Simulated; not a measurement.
# k/cubic_perovskite: the cell at several levels of theory, part 2 of 3

The system is k/cubic_perovskite built on the cubic perovskite B host prototype, a generated structure that needn't be the ground state.

Plane waves.

## (3) r2SCAN: cell and atoms

Start: the result of step 2.

Input file input.yaml:

```yaml
crystal:
  lattice:
    - [3.9108071115, 0.0, 0.0]
    - [0.0, 3.9108071115, 0.0]
    - [0.0, 0.0, 7.7311770982]
  atoms:
    - { symbol: Sr, position: [0.0, 0.0, 0.7452055859] }
    - { symbol: Ti, position: [0.5, 0.5, 0.0] }
    - { symbol: O, position: [0.0, 0.5, 0.0] }
    - { symbol: O, position: [0.5, 0.0, 0.0] }
    - { symbol: O, position: [0.5, 0.5, 0.7440796226] }
    - { symbol: Sr, position: [0.0, 0.0, 0.2547944141] }
    - { symbol: Ge, position: [0.5, 0.5, 0.5] }
    - { symbol: O, position: [0.0, 0.5, 0.5] }
    - { symbol: O, position: [0.5, 0.0, 0.5] }
    - { symbol: O, position: [0.5, 0.5, 0.2559203774] }
kpoints:
  mp_grid: { grid: [6, 6, 4] }
hamiltonian:
  xc: r2scan
scf:
  occupations: { method: fermi_dirac, width: 0.02 }
relax:
  f_tol: 0.005
  cell: {}
output:
  write_density: true
  write_potential: true
  elf: true
  volumetric_format: npy
```

Run with:

```bash
$ dft run input.yaml --threads 2 --pin off --max-ram 29491MiB --backend cpu --events-out ev --progress --plain --runs-dir out
```

Standard output:

```text
Engine: dft, x86_64-unknown-linux-gnu
Pseudopotentials: kind: paw
Pseudopotential: Sr, paw, valence charge 10, recommended cutoff 500 eV (meta_gga), Sr.paw
Pseudopotential: Ti, paw, valence charge 12, recommended cutoff 500 eV (meta_gga), Ti.paw
Pseudopotential: O, paw, valence charge 6, recommended cutoff 500 eV (meta_gga), O.paw
Pseudopotential: Ge, paw, valence charge 14, recommended cutoff 500 eV (meta_gga), Ge.paw
Functional definition: r2SCAN
  parameter k0 = 0.174
  parameter k1 = 0.065
  parameter a1 = 4.9479
  exchange = r2scan_x(k0 = k0, k1 = k1, a1 = a1)
  correlation = r2scan_c
Crystal: 10 atoms, lattice volume = 118.244 Å³
Basis set: ecut = 500 eV, 2981 PW (Γ), exchange–correlation on 120×120×240 points (64 copies of the dense FFT grid, shifted against one another)
Bands: 51, of which v1, the nominal top of the filled ones, is band 41 counted from 1 (40 counted from 0)
Symmetry: 16 space group operations
Space group: P4/mmm (ITA 123), of the structure as read, at distance tolerance 4.9e-5 Å
k-points: 30 of 144
Non-local potential: Sr, projectors of the file, l = 0: 3, l = 1: 2, l = 2: 2
Non-local potential: Ti, projectors of the file, l = 0: 3, l = 1: 2, l = 2: 3, l = 3: 1
Non-local potential: O, projectors of the file, l = 0: 2, l = 1: 2, l = 2: 1
Non-local potential: Ge, projectors of the file, l = 0: 2, l = 1: 2, l = 2: 3, l = 3: 1
PAW form: soft (Blöchl's): semilocal exchange-correlation on the pseudo side does not see the compensation charge
PAW frozen core: Sr, regenerated for the run's functional (the file was generated under x = pbe(κ = 0.804, μ = 0.2195149727645171), c = pbe(β = 0.06672455060314922))
PAW frozen core: Ti, regenerated for the run's functional (the file was generated under x = pbe(κ = 0.804, μ = 0.2195149727645171), c = pbe(β = 0.06672455060314922))
PAW frozen core: O, regenerated for the run's functional (the file was generated under x = pbe(κ = 0.804, μ = 0.2195149727645171), c = pbe(β = 0.06672455060314922))
PAW frozen core: Ge, regenerated for the run's functional (the file was generated under x = pbe(κ = 0.804, μ = 0.2195149727645171), c = pbe(β = 0.06672455060314922))
PAW one-centre angular grid: Sr, 302 points (default); XC on 160 Gauss nodes
PAW one-centre angular grid: Ti, 590 points (default); XC on 160 Gauss nodes
PAW one-centre angular grid: O, 302 points (default); XC on 160 Gauss nodes
PAW one-centre angular grid: Ge, 590 points (default); XC on 160 Gauss nodes
Initial density: superposition of atomic densities (neutral atoms: chi_scale 0, normalization atom), corrected by the library's trained network
Initial wavefunctions: pseudopotential atomic-orbital guess
Functional: x = r2scan, c = r2scan; τ floored in thin density (d = 2e-4 eV/Å³)
SCF iter   1: F=—  HF=-17342.698450 eV  |F-HF|=—  |Δ(HF+E_count)|=         —  Δρ=1.61e-2  dr2=3.71e-1  dr2_τ=4.50e-1  ethr=1.77e-3  ⟨swp⟩=9.6  Hψ=7692  notcnv=0  defer=3
preconditioner: auto → Resta (q_TF=auto, 2.567 Å⁻¹)  ε∞=3.8  [insulator: Δε(μ)=2.347 eV  Ē_g=16.977 eV  σ=0.020 eV  W_gap=1.00  n_scr=38 (ndim 8)  ℏωp=28.6 eV  f_vac=0.000  D(μ)=0.00/eV (n_scr^D=0)  ε∞_Penn≈3.8]
SCF iter   2: F=—  HF=-17342.944036 eV  |F-HF|=—  |Δ(HF+E_count)|=   2.46e-1  Δρ=7.89e-3  dr2=4.20e-2  dr2_τ=1.59e-2  ethr=4.53e-4  ⟨swp⟩=3.1  Hψ=3267  notcnv=0  defer=159
SCF iter   3: F=—  HF=-17342.939838 eV  |F-HF|=—  |Δ(HF+E_count)|=   4.20e-3  Δρ=3.59e-3  dr2=8.99e-3  dr2_τ=8.09e-4  ethr=5.12e-5  ⟨swp⟩=2.9  Hψ=2377  notcnv=0  defer=159
SCF iter   4: F=—  HF=-17342.939291 eV  |F-HF|=—  |Δ(HF+E_count)|=   5.47e-4  Δρ=1.46e-3  dr2=1.70e-3  dr2_τ=2.93e-4  ethr=1.10e-5  ⟨swp⟩=2.0  Hψ=2053  notcnv=0  defer=159
SCF iter   5: F=—  HF=-17342.939034 eV  |F-HF|=—  |Δ(HF+E_count)|=   2.58e-4  Δρ=3.18e-4  dr2=8.92e-5  dr2_τ=7.52e-6  ethr=2.07e-6  ⟨swp⟩=2.0  Hψ=2290  notcnv=0  defer=159
SCF iter   6: F=—  HF=-17342.939048 eV  |F-HF|=—  |Δ(HF+E_count)|=   1.46e-5  Δρ=1.85e-4  dr2=4.16e-5  dr2_τ=3.56e-6  ethr=1.09e-7  ⟨swp⟩=2.0  Hψ=2382  notcnv=0  defer=159
SCF iter   7: F=—  HF=-17342.939041 eV  |F-HF|=—  |Δ(HF+E_count)|=   6.79e-6  Δρ=8.18e-5  dr2=9.08e-6  dr2_τ=2.65e-7  ethr=5.08e-8  ⟨swp⟩=2.0  Hψ=2000  notcnv=0  defer=159
SCF iter   8: F=—  HF=-17342.939040 eV  |F-HF|=—  |Δ(HF+E_count)|=   1.62e-6  Δρ=1.14e-5  dr2=1.33e-7  dr2_τ=1.87e-8  ethr=1.11e-8  ⟨swp⟩=2.0  Hψ=1889  notcnv=0  defer=159
SCF iter   9: F=-17342.939040 eV  HF=-17342.939040 eV  |F-HF|=5.35e-9  |Δ(HF+E_count)|=   8.59e-9  Δρ=3.31e-6  dr2=1.07e-8  dr2_τ=1.70e-9  ethr=1.22e-10  ⟨swp⟩=9.3  Hψ=10299  notcnv=0
SCF 1 converged in 9 iterations: F = -17342.939040 eV  dr2 = 1.07e-8
relax step   1: F+E_penalty+E_count = -17342.93903977 eV  Δ(F+E_penalty+E_count) = +0.000e0 eV  max|allowed force component| = 2.299e-1 eV/Å  Δτ_max = 0.0000 Å  P = -5.363 GPa  Ω = 118.244 Å³  (9 SCF iters, dr2 threshold 1.00e-7 eV, accepted)
Crystal: 10 atoms, lattice volume = 115.183 Å³
Basis set: ecut = 500 eV, 2879 PW (Γ), exchange–correlation on 120×120×240 points (64 copies of the dense FFT grid, shifted against one another)
Initial density: handed on by an earlier stage of this run
Initial wavefunctions: those handed on with the density
iter 1 solved again at ethr=9.54e-6 eV; its pass at ethr=3.10e-3 eV (dr2=7.82e-3 eV) is discarded
SCF iter   1: F=—  HF=-17342.964382 eV  |F-HF|=—  |Δ(HF+E_count)|=         —  Δρ=3.01e-3  dr2=7.83e-3  dr2_τ=3.88e-2  ethr=9.54e-6  ⟨swp⟩=3.7  Hψ=7968  notcnv=0  defer=1
preconditioner: auto → Resta (q_TF=auto, 2.578 Å⁻¹)  ε∞=3.9  [insulator: Δε(μ)=2.226 eV  Ē_g=16.902 eV  σ=0.020 eV  W_gap=1.00  n_scr=38 (ndim 8)  ℏωp=28.9 eV  f_vac=0.000  D(μ)=0.00/eV (n_scr^D=0)  ε∞_Penn≈3.9]
SCF iter   2: F=—  HF=-17343.000366 eV  |F-HF|=—  |Δ(HF+E_count)|=   3.60e-2  Δρ=1.25e-3  dr2=1.47e-3  dr2_τ=1.75e-4  ethr=9.54e-6  ⟨swp⟩=2.6  Hψ=3103  notcnv=0  defer=5
SCF iter   3: F=—  HF=-17343.000432 eV  |F-HF|=—  |Δ(HF+E_count)|=   6.61e-5  Δρ=5.76e-4  dr2=3.08e-4  dr2_τ=3.34e-5  ethr=1.80e-6  ⟨swp⟩=2.1  Hψ=2287  notcnv=0  defer=5
SCF iter   4: F=—  HF=-17343.000442 eV  |F-HF|=—  |Δ(HF+E_count)|=   1.06e-5  Δρ=2.56e-4  dr2=5.59e-5  dr2_τ=7.95e-6  ethr=3.75e-7  ⟨swp⟩=2.3  Hψ=2437  notcnv=0  defer=5
SCF iter   5: F=—  HF=-17343.000446 eV  |F-HF|=—  |Δ(HF+E_count)|=   3.68e-6  Δρ=7.16e-5  dr2=4.88e-6  dr2_τ=5.32e-7  ethr=6.82e-8  ⟨swp⟩=2.2  Hψ=2338  notcnv=0  defer=5
SCF iter   6: F=-17343.000447 eV  HF=-17343.000447 eV  |F-HF|=9.11e-8  |Δ(HF+E_count)|=   7.44e-7  Δρ=2.47e-5  dr2=3.70e-7  dr2_τ=6.03e-8  ethr=1.22e-9  ⟨swp⟩=10.3  Hψ=11460  notcnv=0
SCF 2 converged in 6 iterations: F = -17343.000447 eV  dr2 = 3.70e-7
  Residual-converged pass: ⟨swp⟩=1.0  Hψ=1651  notcnv=0  max |occ|·‖R‖ = 7.0e-9 eV (tolerance 1.0e-8 eV)  dr2=3.70e-7  dr2_τ=6.03e-8  dr2_onsite=2.20e-7  max |Δocc| = 0.0e0
relax step   2: F+E_penalty+E_count = -17343.00044663 eV  Δ(F+E_penalty+E_count) = -6.141e-2 eV  max|allowed force component| = 1.874e-1 eV/Å  Δτ_max = 0.0026 Å  P = -0.724 GPa  Ω = 115.183 Å³  energy of the carried Pulay correction = +1.502e-3 eV  (6 SCF iters, dr2 threshold 1.00e-6 eV, accepted)
Crystal: 10 atoms, lattice volume = 114.673 Å³
Basis set: ecut = 500 eV, 2863 PW (Γ), exchange–correlation on 120×120×240 points (64 copies of the dense FFT grid, shifted against one another)
iter 1 solved again at ethr=2.99e-6 eV; its pass at ethr=3.10e-3 eV (dr2=2.45e-3 eV) is discarded
SCF iter   1: F=—  HF=-17342.997124 eV  |F-HF|=—  |Δ(HF+E_count)|=         —  Δρ=1.28e-3  dr2=2.71e-3  dr2_τ=1.40e-2  ethr=2.99e-6  ⟨swp⟩=3.0  Hψ=7099  notcnv=0
preconditioner: auto → Resta (q_TF=auto, 2.580 Å⁻¹)  ε∞=4.0  [insulator: Δε(μ)=2.085 eV  Ē_g=16.887 eV  σ=0.020 eV  W_gap=1.00  n_scr=38 (ndim 8)  ℏωp=29.0 eV  f_vac=0.000  D(μ)=0.00/eV (n_scr^D=0)  ε∞_Penn≈4.0]
SCF iter   2: F=—  HF=-17343.001160 eV  |F-HF|=—  |Δ(HF+E_count)|=   4.04e-3  Δρ=6.11e-4  dr2=5.48e-4  dr2_τ=4.29e-5  ethr=2.99e-6  ⟨swp⟩=2.0  Hψ=2941  notcnv=0
SCF iter   3: F=—  HF=-17343.001036 eV  |F-HF|=—  |Δ(HF+E_count)|=   1.23e-4  Δρ=2.89e-4  dr2=1.01e-4  dr2_τ=1.61e-5  ethr=6.68e-7  ⟨swp⟩=2.0  Hψ=2166  notcnv=0
SCF iter   4: F=—  HF=-17343.001024 eV  |F-HF|=—  |Δ(HF+E_count)|=   1.29e-5  Δρ=1.05e-4  dr2=1.05e-5  dr2_τ=1.25e-6  ethr=1.23e-7  ⟨swp⟩=2.0  Hψ=2229  notcnv=0
SCF iter   5: F=—  HF=-17343.001025 eV  |F-HF|=—  |Δ(HF+E_count)|=   9.71e-7  Δρ=5.11e-5  dr2=2.76e-6  dr2_τ=3.46e-7  ethr=1.28e-8  ⟨swp⟩=2.1  Hψ=2368  notcnv=0
SCF iter   6: F=-17343.001024 eV  HF=-17343.001024 eV  |F-HF|=1.65e-8  |Δ(HF+E_count)|=   4.46e-7  Δρ=1.35e-5  dr2=1.52e-7  dr2_τ=2.03e-8  ethr=1.22e-9  ⟨swp⟩=10.1  Hψ=11116  notcnv=0
SCF 3 converged in 6 iterations: F = -17343.001024 eV  dr2 = 1.52e-7
relax step   3: F+E_penalty+E_count = -17343.00102407 eV  Δ(F+E_penalty+E_count) = -5.774e-4 eV  max|allowed force component| = 1.430e-1 eV/Å  Δτ_max = 0.0125 Å  P = +0.083 GPa  Ω = 114.673 Å³  energy of the carried Pulay correction = +1.756e-3 eV  (6 SCF iters, dr2 threshold 1.00e-6 eV, accepted)
[... 10 lines left out ...]
relax step   4: F+E_penalty+E_count = -17343.00265068 eV  Δ(F+E_penalty+E_count) = -1.627e-3 eV  max|allowed force component| = 3.913e-2 eV/Å  Δτ_max = 0.0109 Å  P = +0.041 GPa  Ω = 114.719 Å³  energy of the carried Pulay correction = +1.733e-3 eV  (6 SCF iters, dr2 threshold 1.00e-6 eV, accepted)
[... 10 lines left out ...]
relax step   5: F+E_penalty+E_count = -17343.00261561 eV  Δ(F+E_penalty+E_count) = +3.507e-5 eV  max|allowed force component| = 5.263e-2 eV/Å  Δτ_max = 0.0033 Å  P = +0.013 GPa  Ω = 114.747 Å³  energy of the carried Pulay correction = +1.719e-3 eV  (6 SCF iters, dr2 threshold 9.57e-8 eV, rejected (line search))
[... 13 lines left out ...]
relax step   6: F+E_penalty+E_count = -17343.00270832 eV  Δ(F+E_penalty+E_count) = -5.764e-5 eV  max|allowed force component| = 4.018e-4 eV/Å  Δτ_max = 0.0015 Å  P = +0.001 GPa  Ω = 114.749 Å³  energy of the carried Pulay correction = +1.718e-3 eV  (9 SCF iters, accepted)
Initial wavefunctions: pseudopotential atomic-orbital guess (no wavefunctions were taken with the density)
iter 1 solved again at ethr=4.61e-7 eV; its pass at ethr=3.10e-3 eV (dr2=3.78e-4 eV) is discarded
SCF iter   1: F=—  HF=-17343.000832 eV  |F-HF|=—  |Δ(HF+E_count)|=         —  Δρ=8.94e-5  dr2=8.96e-7  dr2_τ=4.56e-6  ethr=4.61e-7  ⟨swp⟩=4.6  Hψ=11935  notcnv=0  defer=1
preconditioner: auto → Resta (q_TF=auto, 2.580 Å⁻¹)  ε∞=3.9  [insulator: Δε(μ)=2.210 eV  Ē_g=16.899 eV  σ=0.020 eV  W_gap=1.00  n_scr=38 (ndim 8)  ℏωp=29.0 eV  f_vac=0.000  D(μ)=0.00/eV (n_scr^D=0)  ε∞_Penn≈3.9]
SCF iter   2: F=—  HF=-17343.000835 eV  |F-HF|=—  |Δ(HF+E_count)|=   3.89e-6  Δρ=4.68e-5  dr2=2.61e-7  dr2_τ=3.03e-7  ethr=1.09e-9  ⟨swp⟩=2.7  Hψ=2803  notcnv=0  defer=1
SCF iter   3: F=—  HF=-17343.000836 eV  |F-HF|=—  |Δ(HF+E_count)|=   5.07e-7  Δρ=7.57e-6  dr2=1.48e-8  dr2_τ=8.64e-9  ethr=3.18e-10  ⟨swp⟩=2.7  Hψ=2997  notcnv=0  defer=1
SCF iter   4: F=—  HF=-17343.000836 eV  |F-HF|=—  |Δ(HF+E_count)|=   7.98e-9  Δρ=1.73e-6  dr2=2.88e-9  dr2_τ=4.25e-10  ethr=1.80e-11  ⟨swp⟩=2.0  Hψ=2690  notcnv=0  defer=1
SCF iter   5: F=—  HF=-17343.000836 eV  |F-HF|=—  |Δ(HF+E_count)|=  2.73e-10  Δρ=5.78e-7  dr2=2.13e-10  dr2_τ=3.65e-11  ethr=3.52e-12  ⟨swp⟩=2.0  Hψ=2688  notcnv=0  defer=1
SCF iter   6: F=-17343.000836 eV  HF=-17343.000836 eV  |F-HF|=0.00e0  |Δ(HF+E_count)|=  3.27e-11  Δρ=1.63e-7  dr2=1.75e-11  dr2_τ=3.08e-12  ethr=1.00e-12  ⟨swp⟩=8.4  Hψ=7779  notcnv=0
SCF 7 converged in 6 iterations: F = -17343.000836 eV  dr2 = 1.75e-11
relax step   7: F+E_penalty+E_count = -17343.00083600 eV  Δ(F+E_penalty+E_count) = +1.872e-3 eV  max|allowed force component| = 2.532e-4 eV/Å  Δτ_max = 0.0000 Å  P = +0.012 GPa  Ω = 114.749 Å³  stress off target by 1.45e-2 GPa  SCF on the basis re-selected at this cell (its energy is not comparable with the rows above)  (6 SCF iters)
basis re-selected at this cell: Δ(F+E_penalty+E_count) = +1.872e-3 eV, ΔP = +0.011 GPa vs the last step (what re-selecting the basis moved, of the pressure what is left beyond the Pulay correction that the steps carried, after the strain that the cell walked since its last selection, with what the two solves' SCF thresholds leave and, on support functions, any second-order correction that the steps lacked; it is no measure of the basis error at this ecutwfc). This SCF's stress stands 1.45e-2 GPa from its target on what of the cell is left free (relax.cell.stress_tol is 5.00e-2 GPa) and its largest allowed force component is 2.53e-4 eV/Å (relax.f_tol is 5.00e-3 eV/Å): within both
SCF converged after 6 iterations
Free energy (F): -17343.000836 eV
Harris-Foulkes:  -17343.000836 eV  (|F-HF|=0.00e0)
Internal energy: -17343.000836 eV  (E = F + TS)
E sigma→0 (E₀):  -17343.000836 eV
Fermi energy:    11.135785 eV
--- Per-component energies (eV) ---
  E_band       = -374.386512
  E_kinetic    = 1946.873971
  E_local      = -6105.914293  (includes V_loc(G=0)·N_el)
  E_nonlocal   = 1116.239407
  E_hartree    = 2308.676674
  E_xc         = -937.450897
  E_vxc        = -1200.769569  (∫ρ·V_xc dr)
  E_paw        = -9488.170762  (= ΣΔE_a)
  E_vpaw       = -820.506048  (= ΣTr[D̂ρ^β])
  E_aug_tail   = 0.006537  (compensation charges beyond the density's cutoff)
  E_vtau       = 72.329951  (kinetic-family band-sum trace: ∫τ·v_τ [+ j·A + Jᵃ·Aᵃ] dr)
  E_ewald      = -6181.438532
  E_core_change = -1.822941  (= ΣΔE_core)
  E_smearing   = -0.000000  (= −TS)
  E_closure    = -0.000000  (closes the sum)
  Σ components = -17343.000836   (vs F -17343.000836, Δ=0.00e0)
--- Forces (eV/Å), atoms counted from 1 ---
  atom   1  Sr     0.00000000     0.00000000     0.00014638
  atom   2  Ti     0.00000000     0.00000000     0.00000000
  atom   3  O      0.00000000     0.00000000     0.00000000
  atom   4  O      0.00000000    -0.00000000     0.00000000
  atom   5  O      0.00000000     0.00000000    -0.00025323
  atom   6  Sr     0.00000000     0.00000000    -0.00014638
  atom   7  Ge     0.00000000     0.00000000     0.00000000
  atom   8  O      0.00000000    -0.00000000     0.00000000
  atom   9  O      0.00000000     0.00000000     0.00000000
  atom  10  O      0.00000000     0.00000000     0.00025323
  max |Σ_I F_I| component: 5.42e-20 eV/Å
--- Stress (GPa, compression-positive) ---
        0.014473       0.000000       0.000000
        0.000000       0.014473       0.000000
        0.000000       0.000000       0.006796
  P = ⅓ Tr σ = 0.0119 GPa (0.119 kbar)
--- Band table (eV; the first three rows and the last of 30) ---
  k-point 0: bands = ["-48.8151", "-24.0720", "-23.9902", "-23.9902", "-23.5128", "-23.4672", "-14.7712", "-14.7460", "-14.4889", "-14.4480", "-14.4480", "-9.8712", "-8.6003", "-7.9812", "-7.5747", "-7.1791", "-6.7654", "-4.9246", "-4.9246", "-4.8956", "-4.8442", "-4.8442", "-4.4017", "4.1573", "4.1573", "4.4511", "5.3258", "7.0425", "7.0425", "7.4407", "7.8411", "7.8411", "7.9350", "8.7083", "8.7083", "8.7846", "8.9428", "8.9428", "9.3305", "9.4990", "9.4990", "12.2410", "12.5829", "12.9790", "12.9790", "14.6583", "16.0986", "16.2229", "16.4648", "17.8720", "18.2921"]
  k-point 1: bands = ["-48.8151", "-24.0723", "-23.9902", "-23.9902", "-23.5062", "-23.4737", "-14.7712", "-14.7448", "-14.4889", "-14.4480", "-14.4480", "-9.8474", "-8.6310", "-8.0332", "-7.5745", "-7.1418", "-6.7657", "-4.9149", "-4.9149", "-4.8542", "-4.8542", "-4.8068", "-4.4576", "4.1568", "4.1568", "4.4797", "5.2315", "7.0520", "7.0520", "7.6275", "7.9333", "7.9333", "8.0431", "8.5821", "8.5821", "8.6429", "8.9289", "8.9759", "8.9759", "9.4437", "9.4437", "12.2414", "13.0407", "13.0407", "13.1998", "14.6595", "16.0766", "16.4038", "16.5194", "17.9768", "18.0361"]
  k-point 2: bands = ["-48.8151", "-24.0725", "-23.9901", "-23.9901", "-23.4928", "-23.4869", "-14.7712", "-14.7437", "-14.4889", "-14.4480", "-14.4480", "-9.8220", "-8.6661", "-8.0762", "-7.5742", "-7.1107", "-6.7661", "-4.8997", "-4.8997", "-4.8698", "-4.8698", "-4.6281", "-4.6032", "4.1563", "4.1563", "4.5223", "5.1214", "7.0613", "7.0613", "8.0172", "8.0897", "8.0897", "8.2892", "8.3639", "8.3722", "8.3906", "8.3906", "9.0187", "9.0187", "9.3813", "9.3813", "12.2418", "13.1009", "13.1009", "14.0112", "14.6604", "15.4482", "17.0666", "17.1836", "17.2289", "17.2942"]
  k-point 29: bands = ["-48.8120", "-24.0727", "-24.0727", "-24.0530", "-23.4506", "-23.4450", "-14.6975", "-14.6168", "-14.5020", "-14.4549", "-14.4549", "-8.2496", "-8.2496", "-8.2341", "-8.0025", "-7.3537", "-7.3537", "-5.0237", "-4.9660", "-4.8992", "-4.8992", "-4.8799", "-4.8799", "0.5659", "4.8482", "5.3125", "5.4861", "5.6239", "6.4292", "6.4292", "6.6237", "7.1918", "7.1918", "8.2994", "8.5698", "9.0408", "9.0408", "9.4264", "9.4264", "9.9272", "10.0089", "14.3385", "14.3385", "14.7525", "16.2470", "18.0147", "18.0147", "18.3407", "18.3793", "18.9464", "18.9464"]
--- Relaxed structure (6 steps of the walk, 5 accepted, 1 SCFs on fresh bases) ---
  F+E_penalty+E_count = -17343.00083600 eV   max|allowed force component| = 2.532e-4 eV/Å   (the final SCF, on the basis selected at the relaxed cell)
  cell:  # Å, volume = 114.7488 Å³
    - [3.871199136685244, 5.706603873717981e-34, 0.0]
    - [5.706603873717981e-34, 3.871199136685244, 0.0]
    - [0.0, 0.0, 7.656975117201214]
  atoms:
    - { symbol: Sr, position: [2.3930650519649709e-35, -6.083656130899695e-37, 0.7448806403558449] }
    - { symbol: Ti, position: [0.5, 0.5, 6.450932283771494e-20] }
    - { symbol: O, position: [-4.916940733780118e-35, 0.5, 6.450932283771494e-20] }
    - { symbol: O, position: [0.5, -6.083656130899826e-37, 6.450932283771494e-20] }
    - { symbol: O, position: [0.5, 0.5, 0.7431273275160432] }
    - { symbol: Sr, position: [2.3930650519649709e-35, 2.4695315598553306e-36, 0.25511935964415483] }
    - { symbol: Ge, position: [0.5, 0.5, 0.5] }
    - { symbol: O, position: [6.932963382059286e-35, 0.5, 0.5] }
    - { symbol: O, position: [0.5, -9.931027597081375e-37, 0.5] }
    - { symbol: O, position: [0.5, 0.5, 0.25687267248395684] }
```

It took 69 s on 2 threads of AMD EPYC 7R13 (Zen 3), shared host; peak memory 0.82 GiB.

The path of the relaxation:

```csv
step,energy change (meV/atom),largest force (eV/Å),pressure (GPa),volume (Å³/atom)
1,0.0,0.2299,-5.36,11.824
2,-6.1,0.1874,-0.72,11.518
3,-6.2,0.1430,0.08,11.467
4,-6.4,0.0391,0.04,11.472
5*,-6.4,0.0526,0.01,11.475
6,-6.4,0.0004,0.00,11.475
7,-6.2,0.0003,0.01,11.475
```

A star marks a trial step that the optimiser took back.

Step 7 solves the same cell on a plane-wave basis chosen anew, so the energy can jump there without a move.

The table lists every geometry solved, with passes on a fresh basis, whose energies don't compare exactly with the rows above.

```
                       before   after   change
                a (Å)   3.911   3.871  -1.01 %
                c (Å)   7.731   7.657  -0.96 %
     volume (Å³/atom)  11.824  11.475  -2.96 %
shortest distance (Å)   1.887   1.862  -1.35 %
          space group  P4/mmm  P4/mmm     same
```

Density in a lattice plane of the grid's cell (edges 3.87 and 7.66 Å, at 0.500 of the third edge), which holds Ti and O and Ge.

Ten even steps from '0' (0.04 e/Å³) to '9' (51.34 e/Å³):
```
000000100000
000000000000
000000000000
000000000000
000001110000
000000000000
000000000000
000000000000
000001210000
100003930000
000001210000
000000000000
000000000000
000000000000
000001110000
000000000000
000000000000
000000000000
000000100000
110001110001
```
Columns run along the first of these edges and rows up along the second, over one cell in 12 and 20 even steps from the bottom left corner. Atoms in the plane (fractional): Ti at (0.50, 0.00), O at (1.00, 0.00), O at (0.50, 0.74), Ge at (0.50, 0.50), O at (0.00, 0.50), O at (0.50, 0.26).

ELF in the same plane.

Values, 12 rows by 6 columns:
```
0.81 0.62 0.18 0.60 0.18 0.62
0.22 0.07 0.55 0.69 0.55 0.07
0.02 0.20 0.83 0.25 0.83 0.20
0.23 0.06 0.63 0.82 0.63 0.06
0.84 0.58 0.18 0.18 0.18 0.58
0.27 0.76 0.17 0.16 0.17 0.76
0.84 0.58 0.18 0.18 0.18 0.58
0.23 0.06 0.63 0.82 0.63 0.06
0.02 0.20 0.83 0.25 0.83 0.20
0.22 0.07 0.55 0.69 0.55 0.07
0.81 0.62 0.18 0.60 0.18 0.62
0.20 0.76 0.57 0.00 0.57 0.76
```
Columns run along the first of these edges and rows up along the second, over one cell in 6 and 12 even steps from the bottom left corner. Atoms in the plane (fractional): Ti at (0.50, 0.00), O at (1.00, 0.00), O at (0.50, 0.74), Ge at (0.50, 0.50), O at (0.00, 0.50), O at (0.50, 0.26).

Both are smooth fields of the valence electrons: close to the nuclei they are not physical.

The highest ELF values outside the cores: 0.85 beside O, off the lines to its neighbours, 0.6 Å from O; 0.84 in the shell around O, 0.6 Å from O.

(Part 2 of 3 ends here.)
